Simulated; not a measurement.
**BrH4NOSn: rigid scan of one bond length from a Python script**

How does the energy of BrH4NOSn change as one bond is stretched? Aim: a rigid scan of one bond length, for BrH4NOSn, run from a script. SMILES: [NH2][SnH]([OH])[Br].

Computed with an electronic-structure code, driven from Python. Level of theory: PBE0/def2-SVP.

### Step 1. The system

Bond lengths: N1–Sn2 2.004 Å, Sn2–O3 1.971 Å, Sn2–Br4 2.451 Å, N1–H5 1.060 Å, N1–H6 1.089 Å, Sn2–H7 1.767 Å, O3–H8 0.994 Å. Angles: N1–Sn2–O3 108.8°, N1–Sn2–Br4 111.3°, N1–Sn2–H7 108.8°, O3–Sn2–Br4 108.2°, O3–Sn2–H7 109.6°, Br4–Sn2–H7 110.1°, Sn2–N1–H5 108.8°, Sn2–N1–H6 109.2°, H5–N1–H6 101.2°, Sn2–O3–H8 106.5°.

Input file brh4nosn.xyz:

```xyz
8

N    -0.44380    1.55630    0.25260
Sn    0.18690   -0.34530    0.23030
O     1.47630   -0.56990   -1.24330
Br   -1.67410   -1.89690   -0.14000
H    -1.22210    1.65020    0.96600
H    -0.97830    1.76770   -0.67270
H     0.97750   -0.70000    1.77050
H     1.76980   -1.51910   -1.21940
```

### Step 2. The script

brh4nosn.py

```python
"""Stretching a bond of BrH4NOSn, the rest held rigid."""

import dft
import matplotlib.pyplot as plt
import numpy as np


def main() -> None:
    molecule = dft.Crystal.molecule_from_extxyz("brh4nosn.xyz")

    symbols = [site.symbol for site in molecule.cartesian_sites]
    start = np.array([site.position_ang for site in molecule.cartesian_sites])
    axis = (start[5] - start[0]) / np.linalg.norm(start[5] - start[0])
    moving = [5]
    lengths, energies = [0.959, 1.002, 1.046, 1.089, 1.133, 1.176, 1.22, 1.285], []
    for length in lengths:
        xyz = start.copy()
        xyz[moving] += (length - np.linalg.norm(start[5] - start[0])) * axis
        point = dft.Crystal.molecule()
        for symbol, place in zip(symbols, xyz):
            point = point.atom(symbol, place.tolist())
        model = (
            point.calculation()
            .basis(gaussian="def2-SVP")
            .functional("pbe0")
        )
        rep = model.run(threads=1).report
        energies.append(rep["free_energy_ev"])
        print(f"r = {length:6.3f} A  E = {energies[-1]:.5f} eV  <S^2> = {abs(rep['mean_field']['state']['spin_squared']):.3f}")

    # quartic fit about the minimum
    fit = np.polynomial.Polynomial.fit(lengths, np.array(energies) - min(energies), 4).convert()
    roots = [r.real for r in fit.deriv().roots() if abs(r.imag) < 1e-9 and fit.deriv(2)(r.real) > 0]
    r_e = min(roots, key=lambda r: abs(r - lengths[int(np.argmin(energies))]))
    print(f"minimum of the fit at {r_e:.4f} A, force constant {fit.deriv(2)(r_e):.2f} eV/A^2")
    plt.figure(figsize=(4.5, 3))
    plt.plot(lengths, np.array(energies) - min(energies), "o-")
    plt.xlabel("bond length (A)")
    plt.ylabel("E - E(min) (eV)")
    plt.tight_layout()
    plt.savefig("scan.png", dpi=100)


if __name__ == "__main__":
    main()
```

### Step 3. The input behind the calls

The engine receives this input (first run):

```yaml
crystal:
  periodic: [false, false, false]
  atoms:
    - { symbol: "N", position_ang: [-0.4438, 1.5563, 0.2526] }
    - { symbol: Sn, position_ang: [0.1869, -0.3453, 0.2303] }
    - { symbol: O, position_ang: [1.4763, -0.5699, -1.2433] }
    - { symbol: Br, position_ang: [-1.6741, -1.8969, -0.14] }
    - { symbol: H, position_ang: [-1.2221, 1.6502, 0.966] }
    - { symbol: H, position_ang: [-0.9143669374641645, 1.7424138457996714, -0.5620222399169157] }
    - { symbol: H, position_ang: [0.9775, -0.7, 1.7705] }
    - { symbol: H, position_ang: [1.7698, -1.5191, -1.2194] }
basis:
  gaussian:
    orbitals: def2-SVP
hamiltonian:
  xc: pbe0
```

### Step 4. Launch

Run with:

```console
$ python brh4nosn.py
```

Output:

```text
r =  0.959 A  E = -79457.97514 eV  <S^2> = 0.000
r =  1.002 A  E = -79458.07026 eV  <S^2> = 0.000
r =  1.046 A  E = -79458.07159 eV  <S^2> = 0.000
r =  1.089 A  E = -79458.00171 eV  <S^2> = 0.000
r =  1.133 A  E = -79457.87556 eV  <S^2> = 0.000
r =  1.176 A  E = -79457.71262 eV  <S^2> = 0.000
r =  1.220 A  E = -79457.51638 eV  <S^2> = 0.000
r =  1.285 A  E = -79457.18983 eV  <S^2> = 0.000
minimum of the fit at 1.0245 A, force constant 43.49 eV/A^2
```

Wall time 42 s (1 thread of Arm Neoverse V1, shared host); peak memory 0.35 GiB.

### Step 5. Inputs of later runs

The engine's inputs for some of the other runs:

Run 3, against run 1:

```diff
@@ -9 +9 @@
-    - { symbol: H, position_ang: [-0.9143669374641645, 1.7424138457996714, -0.5620222399169157] }
+    - { symbol: H, position_ang: [-0.9570565345021024, 1.7592980007366594, -0.6359243617863336] }
```

Run 5, against run 1:

```diff
@@ -9 +9 @@
-    - { symbol: H, position_ang: [-0.9143669374641645, 1.7424138457996714, -0.5620222399169157] }
+    - { symbol: H, position_ang: [-0.9997461315400401, 1.7761821556736475, -0.7098264836557514] }
```

Run 6, against run 1:

```diff
@@ -9 +9 @@
-    - { symbol: H, position_ang: [-0.9143669374641645, 1.7424138457996714, -0.5620222399169157] }
+    - { symbol: H, position_ang: [-1.0208455875472966, 1.7845271977689403, -0.7463528197521302] }
```

### Step 6. What each run gave

The 8 runs, in the order started:

| run | distance (Å) | energy from run 3 (eV) | SCF cycles | CPU time (s) |
| --- | --- | --- | --- | --- |
| 1 | 0.96 | 0.0964 | 17 | 5.1 |
| 2 | 1.00 | 0.0013 | 17 | 5 |
| 3 | 1.05 | 0.0000 | 17 | 5.1 |
| 4 | 1.09 | 0.0699 | 17 | 5 |
| 5 | 1.13 | 0.1960 | 17 | 5 |
| 6 | 1.18 | 0.3590 | 17 | 5.1 |
| 7 | 1.22 | 0.5552 | 17 | 5 |
| 8 | 1.28 | 0.8818 | 17 | 5.1 |

### Step 7. Results

| quantity | value |
| --- | --- |
| bond length at the fit's minimum | 1.0245 Å |
| runs compared | 8 |
| range of energy | 0.882 eV |
| lowest point, distance (Å) | 1.05 |

What this shows: The lowest point, at 1.05, lies inside the range. The ends stand 0.0964 and 0.882 eV above it. The distance scanned is the script's pair 0, 5. Notes:
- The rest of the molecule is held rigid at a force-field or estimated start geometry, and the basis set is modest; single-reference methods fail as a bond breaks.
- def2 sets replace the cores of elements past krypton by effective core potentials.
- The orbitals are restricted, so S² is zero by construction.
